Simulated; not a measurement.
# TiCl2: energy against volume, part 2 of 3

The task, for TiCl2: follow energy and moments against volume.

DFT PBEsol, scalar-relativistic, plane waves, PAW. Earlier steps stand in the parts before.

## 6. V/V0 = 1, start: antiferromagnetic in the cell, signs +-

Contents of input.yaml:

```yaml
crystal:
  lattice:
    - [5.9407393171, 0.0, 0.0]
    - [0.0, 5.9407393171, 0.0]
    - [0.0, 0.0, 3.5155749915]
  atoms:
    - { symbol: Ti, position: [0.0, 0.0, 0.0], spin: 1.0 }
    - { symbol: Ti, position: [0.5, 0.5, 0.5], spin: -1.0 }
    - { symbol: Cl, position: [0.2939519417, 0.2939519417, 0.0] }
    - { symbol: Cl, position: [0.7060480583, 0.7060480583, 0.0] }
    - { symbol: Cl, position: [0.7939519417, 0.2060480583, 0.5] }
    - { symbol: Cl, position: [0.2060480583, 0.7939519417, 0.5] }
basis:
  ecutwfc: 420
kpoints:
  mp_grid: { grid: [6, 6, 10] }
hamiltonian:
  xc: pbesol
scf:
  occupations: { method: gaussian, width: 0.1 }
  lower_state_search: "off"
output:
  forces: true
  stress: true
  eigenvalues: true
  populations: true
magnetization:
  spin_polarized: true
```

Command:

```console
> dft run input.yaml --threads 1 --pin off --max-ram 2560MiB --backend cpu --events-out ev --progress --plain --runs-dir out
```

Log:

```text
Warning: RAYON_NUM_THREADS=1 ignored (pool sized by the plan → 1); use --threads N
Engine: dft, aarch64-unknown-linux-gnu
Pseudopotentials: kind: paw
Pseudopotential: Ti, paw, valence charge 12, recommended cutoff 420 eV (normal), Ti.paw
Pseudopotential: Cl, paw, valence charge 7, recommended cutoff 420 eV (normal), Cl.paw
Functional definition: PBEsol
  exchange = pbesol_x
  correlation = pbesol_c
Crystal: 6 atoms, lattice volume = 124.073 Å³
Basis set: ecut = 420 eV, 2411 PW (Γ), exchange–correlation on 80×80×48 points (8 copies of the dense FFT grid, shifted against one another)
Bands: 33, of which v1, the nominal top of the filled ones, is band 26 counted from 1 (25 counted from 0)
Symmetry: 8 space group operations
Space group: Cmmm (ITA 65), of the structure as read, at distance tolerance 5.0e-5 Å
Magnetic group: BNS 136.498 (UNI 1158), of the structure as read, at distance tolerance 5.0e-5 Å
k-points: 78 of 360
Non-local potential: Ti, projectors of the file, l = 0: 3, l = 1: 2, l = 2: 3, l = 3: 1
Non-local potential: Cl, projectors of the file, l = 0: 2, l = 1: 2, l = 2: 2
PAW form: soft (Blöchl's): semilocal exchange-correlation on the pseudo side does not see the compensation charge
PAW frozen core: Ti, regenerated for the run's functional, and the local potential with it (the file was generated under x = pbe(κ = 0.804, μ = 0.2195149727645171), c = pbe(β = 0.06672455060314922))
PAW frozen core: Cl, regenerated for the run's functional, and the local potential with it (the file was generated under x = pbe(κ = 0.804, μ = 0.2195149727645171), c = pbe(β = 0.06672455060314922))
PAW one-centre angular grid: Ti, 590 points (default); XC on 64 Gauss nodes
PAW one-centre angular grid: Cl, 110 points (default); XC on 64 Gauss nodes
Initial density: superposition of atomic densities (chi_scale 0.1, normalization cell, long waves kept (reshape's long-wave potential 0.00 eV rms))
Starting moments: Σ|m| = 2 μB on 2 of 6 sites
Starting magnetic order: altermagnet, d-wave, planar spin-momentum locking; spin-degenerate planes through Γ normal to [0 1 0], [1 0 0] of the run's lattice
Initial wavefunctions: pseudopotential atomic-orbital guess
Functional: x = pbesol(κ = 0.804, μ = 0.12345679012345678), c = pbesol(β = 0.046)
SCF iter   1: F=—  HF=-9206.350530 eV  |F-HF|=—  |Δ(HF+E_count)|=         —  Δρ=8.17e-2 (↑8.17e-2 ↓8.17e-2)  dr2=5.57e1  dr2_m=2.48e-1  M=-0.000 μB ∫|m|=2.793 μB  β_m=1.00  ethr=3.10e-3  ⟨swp⟩=6.6  Hψ=22362  notcnv=0
preconditioner: auto → Kerker (q_TF=auto, 2.360 Å⁻¹)  [metal: Δε(μ)=0.002 eV  Ē_g=6.147 eV  σ=0.100 eV  W_gap=0.01  n_scr=30 (ndim 8)  ℏωp=20.0 eV  f_vac=0.004  D(μ)=10.06/eV (n_scr^D=128)]
spin=Collinear: Kerker preconditioning applied to the charge; magnetization (m = ρ↑ − ρ↓) channel mixes plain (no charge-response kernel on spin).
SCF iter   2: F=—  HF=-9199.583038 eV  |F-HF|=—  |Δ(HF+E_count)|=    6.77e0  Δρ=1.76e-2 (↑1.76e-2 ↓1.76e-2)  dr2=2.40e0  dr2_m=5.29e-2  M=-0.000 μB ∫|m|=2.808 μB  β_m=1.00  ethr=3.10e-3  ⟨swp⟩=3.0  Hψ=12535  notcnv=0  defer=171
SCF iter   3: F=—  HF=-9199.320854 eV  |F-HF|=—  |Δ(HF+E_count)|=   2.62e-1  Δρ=1.17e-2 (↑1.17e-2 ↓1.17e-2)  dr2=9.93e-1  dr2_m=1.52e-2  M=0.000 μB ∫|m|=2.992 μB  β_m=1.00  ethr=3.10e-3  ⟨swp⟩=2.1  Hψ=7314  notcnv=0  defer=191
SCF iter   4: F=—  HF=-9199.168194 eV  |F-HF|=—  |Δ(HF+E_count)|=   1.53e-1  Δρ=9.55e-3 (↑9.55e-3 ↓9.40e-3)  dr2=3.50e-1  dr2_m=2.36e-2  M=-0.004 μB ∫|m|=2.853 μB  β_m=0.30  ethr=1.91e-3  ⟨swp⟩=3.2  Hψ=10259  notcnv=0  defer=198
SCF iter   5: F=—  HF=-9199.106984 eV  |F-HF|=—  |Δ(HF+E_count)|=   6.12e-2  Δρ=3.58e-3 (↑3.37e-3 ↓3.58e-3)  dr2=6.63e-2  dr2_m=1.91e-3  M=0.010 μB ∫|m|=2.951 μB  β_m=1.00  ethr=6.74e-4  ⟨swp⟩=2.1  Hψ=7530  notcnv=0  defer=193
SCF iter   6: F=—  HF=-9199.111438 eV  |F-HF|=—  |Δ(HF+E_count)|=   4.45e-3  Δρ=4.06e-3 (↑2.06e-3 ↓4.06e-3)  dr2=4.70e-2  dr2_m=3.87e-3  M=-0.047 μB ∫|m|=3.040 μB  β_m=1.00  ethr=1.27e-4  ⟨swp⟩=2.1  Hψ=8652  notcnv=0  defer=193
SCF iter   7: F=—  HF=-9199.114812 eV  |F-HF|=—  |Δ(HF+E_count)|=   3.37e-3  Δρ=3.17e-3 (↑3.17e-3 ↓1.94e-3)  dr2=3.06e-2  dr2_m=1.50e-3  M=0.005 μB ∫|m|=3.085 μB  β_m=1.00  ethr=9.03e-5  ⟨swp⟩=1.7  Hψ=6541  notcnv=0  defer=190
SCF iter   8: F=—  HF=-9199.118222 eV  |F-HF|=—  |Δ(HF+E_count)|=   3.41e-3  Δρ=1.65e-3 (↑8.95e-4 ↓1.65e-3)  dr2=1.07e-2  dr2_m=6.23e-4  M=0.040 μB ∫|m|=3.074 μB  β_m=0.30  ethr=5.88e-5  ⟨swp⟩=2.1  Hψ=9612  notcnv=0  defer=190
SCF iter   9: F=—  HF=-9199.119524 eV  |F-HF|=—  |Δ(HF+E_count)|=   1.30e-3  Δρ=7.71e-4 (↑7.71e-4 ↓4.88e-4)  dr2=1.34e-3  dr2_m=1.88e-4  M=-0.001 μB ∫|m|=3.079 μB  β_m=0.30  ethr=2.06e-5  ⟨swp⟩=1.3  Hψ=5083  notcnv=0  defer=190
Mixer restart at iter 9: flushing history
spin-set hold released at iteration 9 (site moments contracting): the magnetisation degrees of freedom join the quasi-Newton model from the next iteration; the mixer history was flushed
SCF iter  10: F=—  HF=-9199.120275 eV  |F-HF|=—  |Δ(HF+E_count)|=   7.51e-4  Δρ=4.46e-4 (↑4.46e-4 ↓4.09e-4)  dr2=1.08e-3  dr2_m=3.77e-5  M=0.014 μB ∫|m|=3.089 μB  β_m=0.48  ethr=2.58e-6  ⟨swp⟩=2.0  Hψ=6893  notcnv=0  defer=190
SCF iter  11: F=—  HF=-9199.121263 eV  |F-HF|=—  |Δ(HF+E_count)|=   9.88e-4  Δρ=1.17e-3 (↑7.35e-4 ↓1.17e-3)  dr2=5.88e-3  dr2_m=4.64e-4  M=-0.026 μB ∫|m|=3.101 μB  β_m=0.32  ethr=2.08e-6  ⟨swp⟩=2.0  Hψ=8285  notcnv=0  defer=190  recentre
SCF iter  12: F=—  HF=-9199.121370 eV  |F-HF|=—  |Δ(HF+E_count)|=   1.07e-4  Δρ=3.74e-4 (↑3.74e-4 ↓2.12e-4)  dr2=4.09e-4  dr2_m=4.09e-5  M=0.009 μB ∫|m|=3.106 μB  β_m=0.50  ethr=2.08e-6  ⟨swp⟩=2.0  Hψ=5353  notcnv=0  defer=190
SCF iter  13: F=—  HF=-9199.121862 eV  |F-HF|=—  |Δ(HF+E_count)|=   4.92e-4  Δρ=1.83e-4 (↑1.83e-4 ↓1.53e-4)  dr2=2.94e-5  dr2_m=2.71e-5  M=0.002 μB ∫|m|=3.129 μB  β_m=0.75  ethr=7.86e-7  ⟨swp⟩=2.0  Hψ=7008  notcnv=0  defer=190
SCF iter  14: F=—  HF=-9199.121916 eV  |F-HF|=—  |Δ(HF+E_count)|=   5.37e-5  Δρ=1.09e-4 (↑4.64e-5 ↓1.09e-4)  dr2=1.82e-5  dr2_m=5.99e-6  M=-0.001 μB ∫|m|=3.141 μB  β_m=0.88  ethr=5.66e-8  ⟨swp⟩=2.0  Hψ=8740  notcnv=0  defer=192
SCF iter  15: F=—  HF=-9199.121925 eV  |F-HF|=—  |Δ(HF+E_count)|=   8.42e-6  Δρ=5.01e-5 (↑5.01e-5 ↓2.93e-5)  dr2=8.16e-6  dr2_m=1.08e-6  M=0.001 μB ∫|m|=3.147 μB  β_m=0.94  ethr=3.50e-8  ⟨swp⟩=2.0  Hψ=8516  notcnv=0  defer=192
SCF iter  16: F=—  HF=-9199.121926 eV  |F-HF|=—  |Δ(HF+E_count)|=   1.20e-6  Δρ=1.18e-5 (↑7.36e-6 ↓1.18e-5)  dr2=3.31e-7  dr2_m=6.52e-8  M=-0.000 μB ∫|m|=3.150 μB  β_m=0.97  ethr=1.57e-8  ⟨swp⟩=2.1  Hψ=6122  notcnv=0  defer=192
iter 17 did not close the SCF: its close was put off for a magnetic moment that had not settled (scf_convergence_deferred on its scf_iter line)
SCF iter  17: F=-9199.121926 eV  HF=-9199.121926 eV  |F-HF|=4.09e-8  |Δ(HF+E_count)|=   1.79e-7  Δρ=6.30e-6 (↑2.66e-6 ↓6.30e-6)  dr2=8.47e-8  dr2_m=1.61e-8  M=-0.000 μB ∫|m|=3.150 μB  β_m=0.98  ethr=1.92e-10  ⟨swp⟩=10.8  Hψ=22234  notcnv=0
iter 18 met the thresholds in force, and the SCF goes on: an eigenvalue changes by 0.54 meV, over its tolerance of 0.50 meV (output.eigenvalues, Limitations)
SCF iter  18: F=-9199.121926 eV  HF=-9199.121926 eV  |F-HF|=8.72e-9  |Δ(HF+E_count)|=   3.15e-8  Δρ=2.22e-6 (↑2.22e-6 ↓9.81e-7)  dr2=1.51e-8  dr2_m=1.48e-9  M=0.000 μB ∫|m|=3.151 μB  β_m=0.99  ethr=1.63e-10  ⟨swp⟩=1.9  Hψ=16020  notcnv=0
SCF iter  19: F=-9199.121926 eV  HF=-9199.121926 eV  |F-HF|=6.55e-10  |Δ(HF+E_count)|=   2.07e-9  Δρ=8.42e-7 (↑4.11e-7 ↓8.42e-7)  dr2=1.96e-9  dr2_m=2.42e-10  M=0.000 μB ∫|m|=3.151 μB  ethr=2.91e-11  ⟨swp⟩=1.5  Hψ=13064  notcnv=0
SCF 1 converged in 19 iterations: F = -9199.121926 eV  dr2 = 1.96e-9
SCF converged after 19 iterations
an eigenvalue changed by more than its tolerance at an iteration that met the thresholds in force, so the SCF went on 1 time: the last check found none over its tolerance
Magnetization: 0.0000 μB (26.0000 up, 26.0000 down)
Absolute magnetization: 3.1458 μB (∫|ρ↑−ρ↓|, with the PAW one-centre terms)
Spin contamination: 1.4133 ħ² per cell (⟨S²⟩ above its minimum at these occupations)
Per-site moments (μB) at R_I (Å): [(1.1233704588413869, 1.0176760243609753), (-1.1233644549444095, 1.0176760243609753), (-0.005498761379348195, 1.0176760243609753), (-0.005498761379348174, 1.0176760243609753), (0.005497827331945838, 1.0176760243609753), (0.005497827331945815, 1.0176760243609753)]
Free energy (F): -9199.121926 eV
Harris-Foulkes:  -9199.121926 eV  (|F-HF|=6.55e-10)
Internal energy: -9199.087655 eV  (E = F + TS)
E sigma→0 (E₀):  -9199.104790 eV
Entropy (-TS):   -0.034271 eV (-5.712 meV/atom)
Fermi energy:    8.294793 eV
--- Per-component energies (eV) ---
  E_band       = -477.742276
  E_kinetic    = 1191.462884
  E_local      = -3320.328103  (includes V_loc(G=0)·N_el)
  E_nonlocal   = 141.575456
  E_hartree    = 1286.259790
  E_xc         = -616.521654
  E_vxc        = -727.736221  (∫ρ·V_xc dr)
  E_paw        = -4616.051227  (= ΣΔE_a)
  E_vpaw       = -335.236328  (= ΣTr[D̂ρ^β])
  E_aug_tail   = 0.000588  (compensation charges beyond the density's cutoff)
  E_ewald      = -3266.077885
  E_core_change = 0.592497  (= ΣΔE_core)
  E_smearing   = -0.034271  (= −TS)
  E_closure    = -0.000000  (closes the sum)
  Σ components = -9199.121926   (vs F -9199.121926, Δ=0.00e0)
--- Forces (eV/Å), atoms counted from 1 ---
  atom   1  Ti    -0.00000000    -0.00000000     0.00000000
  atom   2  Ti     0.00000000     0.00000000     0.00000000
  atom   3  Cl     0.04363974     0.04363974     0.00000000
  atom   4  Cl    -0.04363974    -0.04363974     0.00000000
  atom   5  Cl     0.04364015    -0.04364015     0.00000000
  atom   6  Cl    -0.04364015     0.04364015     0.00000000
  max |Σ_I F_I| component: 1.39e-17 eV/Å
--- Stress (GPa, compression-positive) ---
       -0.333749       0.000004       0.000000
        0.000004      -0.333749       0.000000
        0.000000       0.000000      -2.634030
  P = ⅓ Tr σ = -1.1005 GPa (-11.005 kbar)
--- Band table (eV; the first three rows and the last of 156) ---
  k-point 0 ↑: bands = ["-49.4333", "-48.2676", "-25.9150", "-25.8480", "-25.8201", "-24.9147", "-24.5860", "-24.5834", "-9.6974", "-8.8240", "-8.8135", "-8.7588", "0.0803", "1.4161", "1.7352", "2.0490", "2.1053", "2.8451", "2.9189", "3.1412", "4.1788", "4.1882", "4.2150", "4.6385", "7.2306", "8.0988", "8.1146", "8.2684", "9.1768", "9.5156", "10.1460", "10.7034", "10.7896"]
  k-point 1 ↑: bands = ["-49.4329", "-48.2672", "-25.9135", "-25.8474", "-25.8276", "-24.9131", "-24.5940", "-24.5829", "-9.6442", "-8.8169", "-8.8067", "-8.7429", "0.1655", "1.4945", "1.7619", "2.0112", "2.0569", "2.8304", "2.8853", "2.8913", "3.8924", "4.0913", "4.1094", "4.5903", "7.4183", "8.1182", "8.2392", "8.2510", "9.1357", "9.6172", "10.0958", "10.5994", "10.7121"]
  k-point 2 ↑: bands = ["-49.4317", "-48.2660", "-25.9096", "-25.8471", "-25.8459", "-24.9086", "-24.6150", "-24.5813", "-9.4952", "-8.7984", "-8.7890", "-8.7084", "0.4063", "1.7252", "1.8190", "1.9233", "1.9489", "2.3250", "2.7825", "2.8178", "3.1679", "3.8523", "3.8864", "4.4261", "7.8317", "8.1589", "8.1847", "8.5989", "9.1764", "9.8592", "9.9493", "10.5352", "10.5729"]
  k-point 77 ↓: bands = ["-49.4288", "-48.2630", "-25.8993", "-25.8977", "-25.8421", "-24.8970", "-24.6693", "-24.5774", "-8.8126", "-8.7966", "-8.7861", "-8.7792", "0.6664", "0.7210", "1.2372", "1.2677", "2.3711", "2.3851", "2.4090", "2.4535", "3.6648", "3.6754", "3.9706", "3.9922", "7.9426", "8.0454", "8.9895", "9.1126", "9.3135", "9.9730", "10.1748", "10.3614", "10.5639"]
--- Löwdin populations: 6 sites ---
  site symbol       q [e]    m [muB]
     0     Ti     11.3125     1.5178
     1     Ti     11.3125    -1.5177
     2     Cl      7.2723    -0.0013
     3     Cl      7.2723    -0.0013
     4     Cl      7.2723     0.0013
     5     Cl      7.2723     0.0013
  spilling = 0.005497 (of n_electrons = 52.000000)
```

Wall time 67 s (1 thread of Arm Neoverse V2, shared host); peak memory 0.68 GiB.

Result: -1533.1841 eV/atom at zero smearing, pressure -1.10 GPa, largest force 0.062 eV/Å and no gap on the mesh. Site moments in spheres: Ti +1.12, Ti -1.12 μB; cell moment 0.00 μB.

## 7. V/V0 = 1.04, start: antiferromagnetic in the cell, signs +-

Edit input.yaml of step 6 so:

```diff
@@ -2,5 +2,5 @@
   lattice:
-    - [5.9407393171, 0.0, 0.0]
-    - [0.0, 5.9407393171, 0.0]
-    - [0.0, 0.0, 3.5155749915]
+    - [6.0189159048, 0.0, 0.0]
+    - [0.0, 6.0189159048, 0.0]
+    - [0.0, 0.0, 3.5618378625]
   atoms:
```

Command:

```console
> dft run input.yaml --threads 1 --pin off --max-ram 2560MiB --backend cpu --events-out ev --progress --plain --runs-dir out
```

Log:

```text
[... 54 lines left out ...]
SCF 1 converged in 22 iterations: F = -9199.063444 eV  dr2 = 7.77e-9
SCF converged after 22 iterations
Magnetization: -0.0000 μB (26.0000 up, 26.0000 down)
Absolute magnetization: 3.4999 μB (∫|ρ↑−ρ↓|, with the PAW one-centre terms)
Spin contamination: 1.6157 ħ² per cell (⟨S²⟩ above its minimum at these occupations)
Per-site moments (μB) at R_I (Å): [(1.2614270519200121, 1.0310680341306087), (-1.2614360197995482, 1.0310680341306087), (-0.005135142760136701, 1.0310680341306087), (-0.005135142760136741, 1.0310680341306087), (0.0051368289712433865, 1.0310680341306087), (0.005136828971243469, 1.0310680341306087)]
Free energy (F): -9199.063444 eV
Harris-Foulkes:  -9199.063444 eV  (|F-HF|=7.49e-9)
Internal energy: -9199.029111 eV  (E = F + TS)
E sigma→0 (E₀):  -9199.046278 eV
Entropy (-TS):   -0.034334 eV (-5.722 meV/atom)
Fermi energy:    7.798524 eV
--- Per-component energies (eV) ---
  E_band       = -498.644508
  E_kinetic    = 1188.535345
  E_local      = -3382.487297  (includes V_loc(G=0)·N_el)
  E_nonlocal   = 142.177025
  E_hartree    = 1307.315854
  E_xc         = -615.302330
  E_vxc        = -726.078695  (∫ρ·V_xc dr)
  E_paw        = -4616.204301  (= ΣΔE_a)
  E_vpaw       = -335.425232  (= ΣTr[D̂ρ^β])
  E_aug_tail   = 0.000584  (compensation charges beyond the density's cutoff)
  E_ewald      = -3223.656488
  E_core_change = 0.592497  (= ΣΔE_core)
  E_smearing   = -0.034334  (= −TS)
  E_closure    = -0.000000  (closes the sum)
  Σ components = -9199.063444   (vs F -9199.063444, Δ=0.00e0)
--- Forces (eV/Å), atoms counted from 1 ---
  atom   1  Ti    -0.00000000    -0.00000000     0.00000000
  atom   2  Ti     0.00000000     0.00000000     0.00000000
  atom   3  Cl     0.11115448     0.11115448     0.00000000
  atom   4  Cl    -0.11115448    -0.11115448     0.00000000
  atom   5  Cl     0.11116012    -0.11116012     0.00000000
  atom   6  Cl    -0.11116012     0.11116012     0.00000000
  max |Σ_I F_I| component: 1.39e-17 eV/Å
--- Stress (GPa, compression-positive) ---
       -2.199708       0.000010       0.000000
        0.000010      -2.199708       0.000000
        0.000000       0.000000      -3.648385
  P = ⅓ Tr σ = -2.6826 GPa (-26.826 kbar)
--- Band table (eV; the first three rows and the last of 156) ---
  k-point 0 ↑: bands = ["-49.9751", "-48.6776", "-26.4706", "-26.3603", "-26.3555", "-25.3243", "-24.9916", "-24.9737", "-9.9884", "-9.1970", "-9.1864", "-9.1262", "-0.2012", "1.1689", "1.4244", "1.7009", "1.7566", "2.4778", "2.5579", "2.7377", "3.7361", "3.7438", "3.7527", "4.1856", "6.7577", "7.6198", "7.7808", "7.7879", "8.7344", "9.0026", "9.6618", "10.1485", "10.2338"]
  k-point 1 ↑: bands = ["-49.9747", "-48.6773", "-26.4694", "-26.3666", "-26.3550", "-25.3229", "-24.9911", "-24.9805", "-9.9398", "-9.1899", "-9.1796", "-9.1126", "-0.1202", "1.2436", "1.4475", "1.6706", "1.7157", "2.4569", "2.5000", "2.5247", "3.4485", "3.6562", "3.6724", "4.1406", "6.9303", "7.6213", "7.7611", "7.9158", "8.6905", "9.1024", "9.6152", "10.0551", "10.1920"]
  k-point 2 ↑: bands = ["-49.9738", "-48.6763", "-26.4661", "-26.3830", "-26.3538", "-25.3192", "-24.9982", "-24.9898", "-9.8037", "-9.1710", "-9.1617", "-9.0831", "0.1086", "1.4628", "1.4953", "1.5986", "1.6219", "1.9753", "2.3964", "2.4387", "2.7623", "3.4393", "3.4715", "3.9886", "7.3146", "7.6519", "7.7086", "8.2231", "8.7220", "9.3459", "9.4804", "9.9971", "10.0558"]
  k-point 77 ↓: bands = ["-49.9714", "-48.6739", "-26.4578", "-26.4257", "-26.3506", "-25.3096", "-25.0443", "-24.9866", "-9.1856", "-9.1693", "-9.1533", "-9.1467", "0.3692", "0.4276", "0.9634", "0.9872", "1.9979", "2.0277", "2.0415", "2.0989", "3.2748", "3.2875", "3.5477", "3.5684", "7.4498", "7.5511", "8.3767", "8.7454", "8.9561", "9.3964", "9.7191", "9.7545", "10.0651"]
--- Löwdin populations: 6 sites ---
  site symbol       q [e]    m [muB]
     0     Ti     11.2701     1.6901
     1     Ti     11.2701    -1.6902
     2     Cl      7.2990     0.0011
     3     Cl      7.2990     0.0011
     4     Cl      7.2990    -0.0011
     5     Cl      7.2990    -0.0011
  spilling = 0.005071 (of n_electrons = 52.000000)
```

Run time: 82 s. Hardware: 1 thread of Arm Neoverse V2, shared host; peak memory 0.69 GiB.

Read-out: -1533.1744 eV/atom at zero smearing, pressure -2.68 GPa, largest force 0.157 eV/Å and no gap on the mesh. Site moments in spheres: Ti +1.26, Ti -1.26 μB; cell moment 0.00 μB.

(Part 2 of 3 ends here.)
